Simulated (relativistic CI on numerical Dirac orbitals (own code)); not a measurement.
# Rn²⁺: one ion under different settings

Aim: see what numerical and physical settings do to the SCF, the total energy and the lowest levels of Rn²⁺.

Program: relativistic CI on numerical Dirac orbitals (own code) version 3. Level of theory: Dirac-Coulomb-Breit CI, KLI orbitals optimised for each configuration, model QED (radiative potential, 1s self-energy scaled to tabulated hydrogen-like ionisation energies), numerical settings as typed. These are calculated values, not measurements, unless marked.

## 1. Starting point

```
ion            : Rn²⁺ (Rn III)
nuclear charge : 86
electrons      : 84
isotope        : A = 222
```

## 2. The usual input

Settings, as recorded:

```ini
atom Rn  Z=86  charge=2  electrons=84
nucleus A=222  rms_radius_fm=5.6915
hamiltonian dirac-coulomb  breit=on  qed=on  c_scale=1
orbitals kli  potential=per-configuration
slater_scale 1
correlation none
mixing on
grid step=0.0125 r_max=86.5
scf mixing=0.4 start=green max_iterations=150 tolerance=2e-08 node_fill=0.05
configurations
  [Xe] 4f14 5d10 6s2 6p4
  [Xe] 4f14 5d10 6s2 6p3 6d
  [Xe] 4f14 5d10 6s 6p5
  [Xe] 4f14 5d10 6s2 6p2 6d2
  [Xe] 4f14 5d10 6s2 6p3 6f
end
```

Run with:

```bash
$ python run_levels.py task.json out
```

One command runs all members of the session, one after another, from task.json.

Results of the run (chosen fields of its result record, rounded):

```text
status: converged
levels [i, E_cm, J2, conf, term, w_term, w_jj]:
  - [0, 0, 4, "6s2 6p4", "3P", 0.7743, 0.9721]
  - [1, 11857.588, 0, "6s2 6p4", "3P", 0.5163, 0.9483]
  - [2, 31567.451, 2, "6s2 6p4", "3P", 0.9863, 0.9863]
  - [3, 39515.66, 4, "6s2 6p4", "1D", 0.771, 0.9683]
  - [4, 78793.658, 0, "6s2 6p4", "1S", 0.5132, 0.9458]
  - [5, 104064.03, 4, "6s2 6p3 6d", "5D*", 0.3464, 0.9077]
  - [6, 105301.84, 6, "6s2 6p3 6d", "5D*", 0.4593, 0.6229]
  - [7, 105488.25, 2, "6s2 6p3 6d", "5D*", 0.5127, 0.8202]
  - [8, 106333.41, 0, "6s2 6p3 6d", "5D*", 0.5827, 0.8492]
  - [9, 106623.11, 8, "6s2 6p3 6d", "5D*", 0.5408, 0.883]
  - [10, 107569.69, 4, "6s2 6p3 6d", "3D*", 0.3031, 0.8118]
  - [11, 121768.02, 2, "6s2 6p3 6d", "3D*", 0.4464, 0.704]
  - [12, 121929.65, 6, "6s2 6p3 6d", "3G*", 0.2697, 0.482]
  - [13, 125902.03, 4, "6s 6p5", "3P*", 0.3885, 0.3885]
  - "... 16 more rows left out ..."
total_energy [Ha]: -23551.0555
n_levels_all: 198
overlap: 1.40108e-11
scf_iterations: [12, 12, 12, 12, 15]
orbital_energies [Ha]: {"1s": -3611.81, "2s": -657.603, "2p1/2": -632.87, "2p3/2": -532.052, "3s": -161.899, "3p1/2": -150.637, "3p3/2": -127.837, "3d3/2": -109.5, "3d5/2": -104.728, "4s": -39.366, "4p1/2": -34.3867, "4p3/2": -28.6601, "4d3/2": -20.5895, "4d5/2": -19.5215, "4f5/2": -8.98902, "4f7/2": -8.73118, "5s": -8.20783, "5p1/2": -6.40862, "5p3/2": -5.22265, "5d3/2": -2.64326, "5d5/2": -2.48314, "6s": -1.62371, "6p1/2": -1.18045, "6p3/2": -1.02422}
configurations [conf, odd, states, E_av_Ha, breit_Ha, qed_Ha]:
  - ["6s2 6p4", 0, 15, -23600.68929, 29.37, 20.39]
  - ["6s2 6p3 6d", 1, 200, -23600.13436, 29.37, 20.39]
  - ["6s 6p5", 1, 12, -23600.06563, 29.37, 20.39]
  - ["6s2 6p2 6d2", 0, 675, -23599.53248, 29.37, 20.39]
  - ["6s2 6p3 6f", 0, 280, -23599.83213, 29.37, 20.39]
scf_steps of the first configuration [iteration, E_Ha, residual, outer_eigenvalue_Ha]:
  - [1, -23559.12394, 3.09, -1.713]
  - [2, -23597.07172, 0.953, -1.134]
  - [3, -23600.40546, 0.295, -1.001]
  - [4, -23600.66899, 0.133, -1.044]
  - [5, -23600.68974, 0.0174, -1.026]
  - [6, -23600.68814, 0.00706, -1.023]
  - [7, -23600.6896, 0.00227, -1.025]
  - [8, -23600.68931, 0.000143, -1.024]
  - [9, -23600.68929, 5.42e-06, -1.024]
  - [10, -23600.68929, 4.11e-06, -1.024]
  - [11, -23600.68929, 3.28e-07, -1.024]
  - [12, -23600.68929, 7.28e-09, -1.024]
```

Run time: 1.1 s. Hardware: 1 thread of Neoverse-N1, shared host.

## 3. Potential mixing 0.9, Breit term off, tolerance 0.0001

Settings, as recorded:

```ini
atom Rn  Z=86  charge=2  electrons=84
nucleus A=222  rms_radius_fm=5.6915
hamiltonian dirac-coulomb  breit=off  qed=on  c_scale=1
orbitals kli  potential=per-configuration
slater_scale 1
correlation none
mixing on
grid step=0.0125 r_max=86.5
scf mixing=0.9 start=green max_iterations=150 tolerance=0.0001 node_fill=0.05
configurations
  [Xe] 4f14 5d10 6s2 6p4
  [Xe] 4f14 5d10 6s2 6p3 6d
  [Xe] 4f14 5d10 6s 6p5
  [Xe] 4f14 5d10 6s2 6p2 6d2
  [Xe] 4f14 5d10 6s2 6p3 6f
end
```

From the record:

```text
status: converged
levels [i, E_cm, J2, conf, term, w_term]:
  - [0, 0, 4, "6s2 6p4", "3P", 0.7731]
  - [1, 11882.904, 0, "6s2 6p4", "3P", 0.5137]
  - [2, 32035.045, 2, "6s2 6p4", "3P", 0.9863]
  - [3, 39977.237, 4, "6s2 6p4", "1D", 0.7698]
  - [4, 79704.384, 0, "6s2 6p4", "1S", 0.5106]
  - [5, 104162.03, 4, "6s2 6p3 6d", "5D*", 0.3403]
  - [6, 105436.1, 6, "6s2 6p3 6d", "5D*", 0.4544]
  - [7, 105615.58, 2, "6s2 6p3 6d", "5D*", 0.5078]
  - "... 22 more rows left out ..."
total_energy [Ha]: -23580.429365
n_levels_all: 198
overlap: 1.40116e-11
scf_iterations: [7, 7, 7, 7, 11]
orbital_energies [Ha]: {"1s": -3611.81, "2s": -657.603, "2p1/2": -632.871, "2p3/2": -532.053, "3s": -161.899, "3p1/2": -150.637, "3p3/2": -127.837, "3d3/2": -109.5, "3d5/2": -104.728, "4s": -39.3661, "4p1/2": -34.3869, "4p3/2": -28.6602, "4d3/2": -20.5897, "4d5/2": -19.5217, "4f5/2": -8.98919, "4f7/2": -8.73134, "5s": -8.20791, "5p1/2": -6.40869, "5p3/2": -5.22271, "5d3/2": -2.64331, "5d5/2": -2.48319, "6s": -1.62375, "6p1/2": -1.18048, "6p3/2": -1.02424}
configurations [conf, odd, states, E_av_Ha, breit_Ha, qed_Ha]:
  - ["6s2 6p4", 0, 15, -23600.68931, 0, 20.39]
  - ["6s2 6p3 6d", 1, 200, -23600.13437, 0, 20.39]
  - ["6s 6p5", 1, 12, -23600.06564, 0, 20.39]
  - ["6s2 6p2 6d2", 0, 675, -23599.53249, 0, 20.39]
  - ["6s2 6p3 6f", 0, 280, -23599.83213, 0, 20.39]
scf_steps of the first configuration [iteration, E_Ha, residual, outer_eigenvalue_Ha]:
  - [1, -23559.12394, 3.09, -1.713]
  - [2, -23565.69974, 4.29, -0.746]
  - [3, -23600.46581, 0.344, -1.18]
  - [4, -23600.64565, 0.173, -1.061]
  - [5, -23600.69061, 0.0177, -1.031]
  - [6, -23600.68931, 0.000181, -1.024]
  - [7, -23600.68931, 8.68e-05, -1.024]
```

Run time: 0.76 s. Hardware: 1 thread of Neoverse-N1, shared host.

## 4. Start potential bare

Settings, as recorded:

```ini
atom Rn  Z=86  charge=2  electrons=84
nucleus A=222  rms_radius_fm=5.6915
hamiltonian dirac-coulomb  breit=on  qed=on  c_scale=1
orbitals kli  potential=per-configuration
slater_scale 1
correlation none
mixing on
grid step=0.0125 r_max=86.5
scf mixing=0.4 start=bare max_iterations=150 tolerance=2e-08 node_fill=0.05
configurations
  [Xe] 4f14 5d10 6s2 6p4
  [Xe] 4f14 5d10 6s2 6p3 6d
  [Xe] 4f14 5d10 6s 6p5
  [Xe] 4f14 5d10 6s2 6p2 6d2
  [Xe] 4f14 5d10 6s2 6p3 6f
end
```

From the record:

```text
status: converged
levels [i, E_cm, J2, conf, term, w_term]:
  - [0, 0, 4, "6s2 6p4", "3P", 0.7743]
  - [1, 11857.588, 0, "6s2 6p4", "3P", 0.5163]
  - [2, 31567.451, 2, "6s2 6p4", "3P", 0.9863]
  - [3, 39515.66, 4, "6s2 6p4", "1D", 0.771]
  - [4, 78793.658, 0, "6s2 6p4", "1S", 0.5132]
  - [5, 104064.03, 4, "6s2 6p3 6d", "5D*", 0.3464]
  - [6, 105301.85, 6, "6s2 6p3 6d", "5D*", 0.4593]
  - [7, 105488.25, 2, "6s2 6p3 6d", "5D*", 0.5127]
  - "... 22 more rows left out ..."
total_energy [Ha]: -23551.0555
n_levels_all: 198
overlap: 1.40108e-11
scf_iterations: [21, 21, 20, 24, 29]
orbital_energies [Ha]: {"1s": -3611.81, "2s": -657.603, "2p1/2": -632.87, "2p3/2": -532.052, "3s": -161.899, "3p1/2": -150.637, "3p3/2": -127.837, "3d3/2": -109.5, "3d5/2": -104.728, "4s": -39.366, "4p1/2": -34.3867, "4p3/2": -28.6601, "4d3/2": -20.5895, "4d5/2": -19.5215, "4f5/2": -8.98902, "4f7/2": -8.73118, "5s": -8.20783, "5p1/2": -6.40862, "5p3/2": -5.22265, "5d3/2": -2.64326, "5d5/2": -2.48314, "6s": -1.62371, "6p1/2": -1.18045, "6p3/2": -1.02422}
configurations [conf, odd, states, E_av_Ha, breit_Ha, qed_Ha]:
  - ["6s2 6p4", 0, 15, -23600.68929, 29.37, 20.39]
  - ["6s2 6p3 6d", 1, 200, -23600.13436, 29.37, 20.39]
  - ["6s 6p5", 1, 12, -23600.06563, 29.37, 20.39]
  - ["6s2 6p2 6d2", 0, 675, -23599.53248, 29.37, 20.39]
  - ["6s2 6p3 6f", 0, 280, -23599.83213, 29.37, 20.39]
scf_steps of the first configuration [iteration, E_Ha, residual, outer_eigenvalue_Ha]:
  - [1, -20814.54802, 20.6, -105.4]
  - [2, -22752.76705, 13, -48.14]
  - [3, -22825.65037, 12.3, -1.572]
  - [4, -22846.85582, 12.1, -1.61]
  - [5, -23032.65842, 11, -1.128]
  - [6, -23524.55582, 4.65, -1.342]
  - [7, -23584.38053, 2.35, -0.8058]
  - [8, -23596.98019, 1.17, -0.8863]
  - [9, -23600.58072, 0.211, -0.9345]
  - [10, -23600.6628, 0.123, -0.9788]
  - [11, -23600.68521, 0.0134, -1.023]
  - [12, -23600.69009, 0.00704, -1.024]
  - [13, -23600.68975, 0.0038, -1.025]
  - [14, -23600.68939, 0.000692, -1.024]
  - [15, -23600.68924, 0.000446, -1.024]
  - [16, -23600.68932, 0.000203, -1.024]
  - [17, -23600.68929, 3.27e-06, -1.024]
  - [18, -23600.68929, 4.8e-07, -1.024]
  - [19, -23600.68929, 7.77e-08, -1.024]
  - [20, -23600.68929, 3.43e-08, -1.024]
  - [21, -23600.68929, 6.39e-09, -1.024]
```

Wall time 1.7 s (1 thread of Neoverse-N1, shared host).

## 5. End of the grid 129.75

Settings: those of step 4 with these lines changed.

```diff
@@ -7,4 +7,4 @@
 mixing on
-grid step=0.0125 r_max=86.5
-scf mixing=0.4 start=bare max_iterations=150 tolerance=2e-08 node_fill=0.05
+grid step=0.0125 r_max=129.75
+scf mixing=0.4 start=green max_iterations=150 tolerance=2e-08 node_fill=0.05
 configurations
```

From the record:

```text
status: converged
levels [i, E_cm, J2, conf, term, w_term]:
  - [0, 0, 4, "6s2 6p4", "3P", 0.7743]
  - [1, 11857.588, 0, "6s2 6p4", "3P", 0.5163]
  - [2, 31567.451, 2, "6s2 6p4", "3P", 0.9863]
  - [3, 39515.66, 4, "6s2 6p4", "1D", 0.771]
  - [4, 78793.658, 0, "6s2 6p4", "1S", 0.5132]
  - [5, 104064.03, 4, "6s2 6p3 6d", "5D*", 0.3464]
  - [6, 105301.84, 6, "6s2 6p3 6d", "5D*", 0.4593]
  - [7, 105488.25, 2, "6s2 6p3 6d", "5D*", 0.5127]
  - "... 22 more rows left out ..."
total_energy [Ha]: -23551.0555
n_levels_all: 198
overlap: 1.40108e-11
scf_iterations: [12, 12, 12, 12, 15]
orbital_energies [Ha]: {"1s": -3611.81, "2s": -657.603, "2p1/2": -632.87, "2p3/2": -532.052, "3s": -161.899, "3p1/2": -150.637, "3p3/2": -127.837, "3d3/2": -109.5, "3d5/2": -104.728, "4s": -39.366, "4p1/2": -34.3867, "4p3/2": -28.6601, "4d3/2": -20.5895, "4d5/2": -19.5215, "4f5/2": -8.98902, "4f7/2": -8.73118, "5s": -8.20783, "5p1/2": -6.40862, "5p3/2": -5.22265, "5d3/2": -2.64326, "5d5/2": -2.48314, "6s": -1.62371, "6p1/2": -1.18045, "6p3/2": -1.02422}
configurations [conf, odd, states, E_av_Ha, breit_Ha, qed_Ha]:
  - ["6s2 6p4", 0, 15, -23600.68929, 29.37, 20.39]
  - ["6s2 6p3 6d", 1, 200, -23600.13436, 29.37, 20.39]
  - ["6s 6p5", 1, 12, -23600.06563, 29.37, 20.39]
  - ["6s2 6p2 6d2", 0, 675, -23599.53248, 29.37, 20.39]
  - ["6s2 6p3 6f", 0, 280, -23599.83213, 29.37, 20.39]
scf_steps of the first configuration [iteration, E_Ha, residual, outer_eigenvalue_Ha]:
  - [1, -23559.12394, 3.09, -1.713]
  - [2, -23597.07172, 0.953, -1.134]
  - [3, -23600.40546, 0.295, -1.001]
  - [4, -23600.66899, 0.133, -1.044]
  - [5, -23600.68974, 0.0174, -1.026]
  - [6, -23600.68814, 0.00706, -1.023]
  - [7, -23600.6896, 0.00227, -1.025]
  - [8, -23600.68931, 0.000143, -1.024]
  - [9, -23600.68929, 5.42e-06, -1.024]
  - [10, -23600.68929, 4.11e-06, -1.024]
  - [11, -23600.68929, 3.28e-07, -1.024]
  - [12, -23600.68929, 7.29e-09, -1.024]
```

Run time: 1.1 s. Hardware: 1 thread of Neoverse-N1, shared host.

## 6. Grid step 0.006

Settings: those of step 5 with these lines changed.

```diff
@@ -7,3 +7,3 @@
 mixing on
-grid step=0.0125 r_max=129.75
+grid step=0.006 r_max=86.5
 scf mixing=0.4 start=green max_iterations=150 tolerance=2e-08 node_fill=0.05
```

From the record:

```text
status: converged
levels [i, E_cm, J2, conf, term, w_term]:
  - [0, 0, 4, "6s2 6p4", "3P", 0.7743]
  - [1, 11857.588, 0, "6s2 6p4", "3P", 0.5163]
  - [2, 31567.454, 2, "6s2 6p4", "3P", 0.9863]
  - [3, 39515.663, 4, "6s2 6p4", "1D", 0.771]
  - [4, 78793.664, 0, "6s2 6p4", "1S", 0.5132]
  - [5, 104064.04, 4, "6s2 6p3 6d", "5D*", 0.3464]
  - [6, 105301.85, 6, "6s2 6p3 6d", "5D*", 0.4593]
  - [7, 105488.26, 2, "6s2 6p3 6d", "5D*", 0.5127]
  - "... 22 more rows left out ..."
total_energy [Ha]: -23551.055723
n_levels_all: 198
overlap: 2.53198e-12
scf_iterations: [12, 12, 12, 12, 15]
orbital_energies [Ha]: {"1s": -3611.81, "2s": -657.603, "2p1/2": -632.87, "2p3/2": -532.052, "3s": -161.899, "3p1/2": -150.637, "3p3/2": -127.837, "3d3/2": -109.5, "3d5/2": -104.728, "4s": -39.366, "4p1/2": -34.3867, "4p3/2": -28.6601, "4d3/2": -20.5895, "4d5/2": -19.5215, "4f5/2": -8.98902, "4f7/2": -8.73118, "5s": -8.20783, "5p1/2": -6.40862, "5p3/2": -5.22265, "5d3/2": -2.64326, "5d5/2": -2.48314, "6s": -1.62371, "6p1/2": -1.18045, "6p3/2": -1.02422}
configurations [conf, odd, states, E_av_Ha, breit_Ha, qed_Ha]:
  - ["6s2 6p4", 0, 15, -23600.68954, 29.37, 20.39]
  - ["6s2 6p3 6d", 1, 200, -23600.13461, 29.37, 20.39]
  - ["6s 6p5", 1, 12, -23600.06588, 29.37, 20.39]
  - ["6s2 6p2 6d2", 0, 675, -23599.53272, 29.37, 20.39]
  - ["6s2 6p3 6f", 0, 280, -23599.83238, 29.37, 20.39]
scf_steps of the first configuration [iteration, E_Ha, residual, outer_eigenvalue_Ha]:
  - [1, -23559.12418, 3.09, -1.713]
  - [2, -23597.07197, 0.953, -1.134]
  - [3, -23600.40571, 0.295, -1.001]
  - [4, -23600.66923, 0.133, -1.044]
  - [5, -23600.68999, 0.0174, -1.026]
  - [6, -23600.68839, 0.00706, -1.023]
  - [7, -23600.68985, 0.00227, -1.025]
  - [8, -23600.68956, 0.000143, -1.024]
  - [9, -23600.68954, 5.4e-06, -1.024]
  - [10, -23600.68954, 4.11e-06, -1.024]
  - [11, -23600.68954, 3.28e-07, -1.024]
  - [12, -23600.68954, 7.29e-09, -1.024]
```

Wall time 2.3 s (1 thread of Neoverse-N1, shared host).

## 7. Comparison

| setting | total energy less usual (Ha) | largest shift of a level among the lowest eight of both runs, same label and place (cm⁻¹) | SCF iterations | time | lowest level | kind of change |
| --- | --- | --- | --- | --- | --- | --- |
| usual | 0 | 0 | 63 | 1.1 s | 6p4 3P2 | - |
| potential mixing 0.9, Breit term off, tolerance 0.0001 | -29.4 | 911 | 39 | 0.76 s | 6p4 3P2 | model term |
| start potential bare | 0 | 0 | 115 | 1.7 s | 6p4 3P2 | numerical |
| end of the grid 129.75 | 0 | 0 | 63 | 1.1 s | 6p4 3P2 | numerical |
| grid step 0.006 | -0.000223 | 0.00975 | 63 | 2.3 s | 6p4 3P2 | numerical |

## 8. Results

```
                    quantity           value
lowest level, usual settings         6p4 3P2
                total energy  -23551.0555 Ha
            first excitation    11857.6 cm⁻¹
```

**Reading.** Among the runs whose levels can be followed, they move most under «potential mixing 0.9, Breit term off, tolerance 0.0001» (model term), by up to 911 cm⁻¹. No visible change in the result comes from «start potential bare» or «end of the grid 129.75». «Start potential bare» costs 115 SCF iterations against 63. Only the listed configurations are in the model. Near neutrality, missing correlation can shift configurations against each other by thousands of cm⁻¹.
